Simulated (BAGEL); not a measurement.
# A workflow on singlet [GaNH3]+

Aim: a single-point energy (singlet [GaNH3]+, HF/def2-SVP), then the energy (doublet GaNH3, NEVPT2(3,3)/def2-SVP), then the energy (doublet GaNH3, CASPT2(3,3)/def2-SVP) of GaH3N. 

Program for the calculation: BAGEL 1.2.2.

3 further runs of the same task are left out: 3 set aside as unsound or not needed.

**1. Starting point**

The species is [GaNH3]+ (5 atoms), meant as a singlet with charge +1. SMILES of the parent species: `[NH2][GaH]`. The N1–H4 distance was set to 2.313 Å, away from the relaxed value. That shape belongs to the parent species and isn't relaxed for this state. At this shape a bond of the SMILES string is far longer than usual.

Bond lengths: N1–Ga2 1.825 Å, N1–H3 1.008 Å, Ga2–H5 1.594 Å. Angles: N1–Ga2–H5 116.9°, Ga2–N1–H3 123.8°.

**2. The energy at HF/def2-SVP (density fitting with svp-jkfit) (run 1)**

The input, input.json:

```json
{ "bagel" : [

{
  "title" : "molecule",
  "basis" : "svp",
  "df_basis" : "svp-jkfit",
  "angstrom" : "true",
  "geometry" : [
    { "atom" : "N", "xyz" : [   -0.337614,    0.466925,   -0.542809 ] },
    { "atom" : "Ga", "xyz" : [    0.689786,    1.933825,   -0.190509 ] },
    { "atom" : "H", "xyz" : [   -1.072514,    0.449625,   -1.232609 ] },
    { "atom" : "H", "xyz" : [   -0.115200,   -1.569300,    0.532000 ] },
    { "atom" : "H", "xyz" : [    0.382486,    3.248825,   -1.037609 ] }
  ]
},
{
  "title" : "hf",
  "charge" : 1
},
{
  "title" : "print",
  "file" : "orbitals.molden",
  "orbitals" : "true"
}

]}
```

Run with:

```
$ BAGEL_NUM_THREADS=1 BAGEL input.json > input.out
```

The program printed:

```text
* using 1 threads per process

  ===============================================================
  ===============================================================

  *** Geometry ***

  { "atom" : "N", "xyz" : [     -0.637998,      0.882360,     -1.025760 ] },
  { "atom" : "Ga", "xyz" : [      1.303507,      3.654400,     -0.360010 ] },
  { "atom" : "H", "xyz" : [     -2.026758,      0.849668,     -2.329293 ] },
  { "atom" : "H", "xyz" : [     -0.217696,     -2.965547,      1.005334 ] },
  { "atom" : "H", "xyz" : [      0.722794,      6.139389,     -1.960797 ] },

  Number of auxiliary basis functions:      397

  Since a DF basis is specified, we compute 2- and 3-index integrals:
    o Being stored without compression. Storage requirement is 0.012 GB

  Number of basis functions:       61
  Number of electrons      :       41

    * METHOD: MOLECULE                             0.09

  *** RHF ***

  === Nuclear Repulsion ===
    91.1691510707

      * DIIS with orbital gradients will be used.

  === RHF iteration (svp) ===
      0      -1978.31705260          0.02896906           0.03
      1      -1978.07116290          0.04609085           0.03
      2      -1978.59541915          0.00275666           0.03
      3      -1978.59902162          0.00119563           0.03
      4      -1978.59970680          0.00048520           0.03
      5      -1978.59981224          0.00015837           0.03
      6      -1978.59983475          0.00004441           0.02
      7      -1978.59983716          0.00002049           0.02
      8      -1978.59983758          0.00001017           0.02
      9      -1978.59983763          0.00000278           0.02
     10      -1978.59983765          0.00000104           0.02
     11      -1978.59983765          0.00000045           0.02
     12      -1978.59983765          0.00000022           0.02
     13      -1978.59983765          0.00000010           0.02
     14      -1978.59983765          0.00000004           0.02
     15      -1978.59983765          0.00000002           0.02
     16      -1978.59983765          0.00000001           0.02
     17      -1978.59983765          0.00000001           0.02
    * SCF iteration converged.

    * Permanent dipole moment:
           (   -0.663769,     0.445906,    -0.818167) a.u.

    * METHOD: HF                                   0.50

    * METHOD: PRINT                                0.00

  ===============================================================
```

It took 0.86 s on 1 thread of Intel Xeon 6975P-C (Granite Rapids), shared host; peak memory 0.14 GiB.

**3. Doublet neutral GaNH3: the energy at NEVPT2(3,3)/def2-SVP (density fitting with svp-jkfit) (run 2)**

The input, job.json:

```json
{ "bagel": [

{
  "title": "molecule",
  "basis": "svp",
  "df_basis": "svp-jkfit",
  "angstrom": true,
  "geometry": [
    { "atom": "N", "xyz": [   -0.337614,    0.466925,   -0.542809 ] },
    { "atom": "Ga", "xyz": [    0.689786,    1.933825,   -0.190509 ] },
    { "atom": "H", "xyz": [   -1.072514,    0.449625,   -1.232609 ] },
    { "atom": "H", "xyz": [   -0.115200,   -1.569300,    0.532000 ] },
    { "atom": "H", "xyz": [    0.382486,    3.248825,   -1.037609 ] }
  ]
},
{
  "title": "hf",
  "charge": 1
},
{
  "title": "casscf",
  "nstate": 1,
  "nact": 3,
  "nclosed": 19,
  "nspin": 1,
  "active": [20, 21, 22],
  "maxiter": 200,
  "natocc": true
},
{
  "title": "nevpt2",
  "nstate": 1,
  "nact": 3,
  "nclosed": 19,
  "nspin": 1,
  "active": [20, 21, 22],
  "maxiter": 200,
  "natocc": true,
  "ncore": 10
},
{
  "title": "print",
  "file": "orbitals.molden",
  "orbitals": true
}

]}
```

Run with:

```
$ BAGEL_NUM_THREADS=1 BAGEL job.json > job.out
```

The program printed:

```text
* using 1 threads per process

  ===============================================================
  ===============================================================

  *** Geometry ***

  { "atom" : "N", "xyz" : [     -0.637998,      0.882360,     -1.025760 ] },
  { "atom" : "Ga", "xyz" : [      1.303507,      3.654400,     -0.360010 ] },
  { "atom" : "H", "xyz" : [     -2.026758,      0.849668,     -2.329293 ] },
  { "atom" : "H", "xyz" : [     -0.217696,     -2.965547,      1.005334 ] },
  { "atom" : "H", "xyz" : [      0.722794,      6.139389,     -1.960797 ] },

  Number of auxiliary basis functions:      397

  Since a DF basis is specified, we compute 2- and 3-index integrals:
    o Being stored without compression. Storage requirement is 0.012 GB

  Number of basis functions:       61
  Number of electrons      :       41

    * METHOD: MOLECULE                             0.09

  *** RHF ***

  === Nuclear Repulsion ===
    91.1691510707

      * DIIS with orbital gradients will be used.

  === RHF iteration (svp) ===
      0      -1978.31705260          0.02896906           0.02
      1      -1978.07116290          0.04609085           0.02
      2      -1978.59541915          0.00275666           0.02
[... 14 lines of this table left out ...]
     17      -1978.59983765          0.00000001           0.02
    * SCF iteration converged.

    * Permanent dipole moment:
           (   -0.663769,     0.445906,    -0.818167) a.u.

    * METHOD: HF                                   0.42

  ---------------------------
      CASSCF calculation
  ---------------------------

    ==== Active orbitals : =====
         Orbital 20
         Orbital 21
         Orbital 22
    ============================

    * nstate   :      1
    * nclosed  :     19
    * nact     :      3
    * nvirt    :     39
  === CASSCF iteration (svp) ===

    * Using the second-order algorithm

      0  0     -1978.93676335     1.42e-02      0.01

      1  0     -1978.98125655     1.40e-03      0.12
[... 11 lines of this table left out ...]
      7  0     -1978.98186680     9.57e-09      0.10

    * Second-order optimization converged. *

     guess   0:   closed 1..                  open .1.

  === FCI iteration ===

      0  0     -1978.86506250     6.73e-02      0.00
      1  0     -1978.98003705     8.84e-03      0.00
      2  0     -1978.98169925     1.07e-03      0.00
[... 4 lines of this table left out ...]
      7  0 *   -1978.98186680     1.05e-15      0.00

     * ci vector, state   0, <S^2> = 0.7500
       2a.     0.8620827849
       .a2     0.4985220582
       aba    -0.0724646779

    * METHOD: CASSCF                               0.95

    * freezing 10 orbitals

  === DF-NEVPT2 calculation ===

    * 3-index integral transformation done
    * assembly done

      NEVPT2 correlation energy:   -0.3386523108      0.05

          (+0)     -0.2622331736
          (+0)'    -0.0146773724
          (+1)     -0.0142200067
          (+1)'    -0.0002409550
          (+2)     -0.0002679602
          (-1)     -0.0455039575
          (-1)'    -0.0002206729
          (-2)     -0.0012882125

      NEVPT2 total energy:       -1979.3205191115

    * METHOD: NEVPT2                               0.09

    * METHOD: PRINT                                0.00

  ===============================================================
```

Run time: 1.9 s. Hardware: 1 thread of Intel Xeon 6975P-C (Granite Rapids), shared host; peak memory 0.14 GiB.

**4. Doublet neutral GaNH3: the energy at CASPT2(3,3)/def2-SVP (density fitting with svp-jkfit) (run 3)**

The input, input.json:

```json
{ "bagel" : [

{
  "title" : "molecule",
  "basis" : "svp",
  "df_basis" : "svp-jkfit",
  "angstrom" : true,
  "geometry" : [
    { "atom" : "N", "xyz" : [      -0.337614,       0.466925,      -0.542809 ] },
    { "atom" : "Ga", "xyz" : [       0.689786,       1.933825,      -0.190509 ] },
    { "atom" : "H", "xyz" : [      -1.072514,       0.449625,      -1.232609 ] },
    { "atom" : "H", "xyz" : [      -0.115200,      -1.569300,       0.532000 ] },
    { "atom" : "H", "xyz" : [       0.382486,       3.248825,      -1.037609 ] }
  ]
},

{ "title" : "hf", "charge" : 1 },

{ "title" : "casscf", "nstate" : 1, "nact" : 3, "nclosed" : 19, "nspin" : 1, "active" : [20, 21, 22], "maxiter" : 200, "natocc" : true },

{ "title" : "print", "file" : "orbitals.molden", "orbitals" : true },

{ "title" : "smith", "method" : "caspt2", "ms" : true, "xms" : true, "sssr" : true, "shift" : 0.2, "shift_imag" : true, "ncore" : 10 }

]}
```

Run with:

```
$ BAGEL_NUM_THREADS=1 BAGEL input.json > input.out
```

The program printed:

```text
* using 1 threads per process

  ===============================================================
  ===============================================================

  *** Geometry ***

  { "atom" : "N", "xyz" : [     -0.637998,      0.882360,     -1.025760 ] },
  { "atom" : "Ga", "xyz" : [      1.303507,      3.654400,     -0.360010 ] },
  { "atom" : "H", "xyz" : [     -2.026758,      0.849668,     -2.329293 ] },
  { "atom" : "H", "xyz" : [     -0.217696,     -2.965547,      1.005334 ] },
  { "atom" : "H", "xyz" : [      0.722794,      6.139389,     -1.960797 ] },

  Number of auxiliary basis functions:      397

  Since a DF basis is specified, we compute 2- and 3-index integrals:
    o Being stored without compression. Storage requirement is 0.012 GB

  Number of basis functions:       61
  Number of electrons      :       41

    * METHOD: MOLECULE                             0.09

  *** RHF ***

  === Nuclear Repulsion ===
    91.1691510707

      * DIIS with orbital gradients will be used.

[... 6 lines left out ...]
    * SCF iteration converged.
[... 1 line left out ...]
    * Permanent dipole moment:
[... 28 lines left out ...]
    * Second-order optimization converged. *
[... 11 lines left out ...]
     * ci vector, state   0, <S^2> = 0.7500
[... 17 lines left out ...]
    * Zeroth order energy : state  0       -0.5984089099

    * CASPT2 iteration is performed using orthogonal basis

      -------------------------------------------  CASPT2 iteration  ---------------------------------------------------
       #      aibj      arbs      arbi      airj      risj      airs      arst      rist         Etot      error   time
      ------------------------------------------------------------------------------------------------------------------

       0  -0.26159  -0.00172  -0.04944  -0.01566  -0.00044  -0.01541  -0.00032  -0.00033   -0.3448983  0.0008688   0.02
       1  -0.26161  -0.00173  -0.04951  -0.01568  -0.00045  -0.01552  -0.00033  -0.00034   -0.3451531  0.0000999   0.02
       2  -0.26161  -0.00173  -0.04951  -0.01568  -0.00045  -0.01552  -0.00033  -0.00034   -0.3451574  0.0000136   0.02
       3  -0.26161  -0.00173  -0.04951  -0.01568  -0.00045  -0.01552  -0.00033  -0.00034   -0.3451575  0.0000021   0.02
       4  -0.26161  -0.00173  -0.04951  -0.01568  -0.00045  -0.01552  -0.00033  -0.00034   -0.3451575  0.0000003   0.02

      ------------------------------------------------------------------------------------------------------------------

    * CASPT2 energy : state  0    -1979.3290176963
        w/o shift correction      -1979.3270242979
        reference weight              0.9046914909

    * METHOD: SMITH                                0.16

  ===============================================================
```

Run time: 1.9 s. Hardware: 1 thread of Intel Xeon 6975P-C (Granite Rapids), shared host; peak memory 0.14 GiB.

**5. Summary of results**

| quantity | value |
| --- | --- |
| run 1, HF/def2-SVP: total energy | -1978.59984 Eh |
| run 1, HF/def2-SVP: HOMO energy | -15.26 eV |
| run 1, HF/def2-SVP: LUMO energy | -6.74 eV |
| run 1, HF/def2-SVP: HOMO–LUMO gap | 8.53 eV |
| doublet neutral GaNH3, run 2: total energy | -1979.32052 Eh |
| doublet neutral GaNH3, run 3: total energy | -1979.32902 Eh |
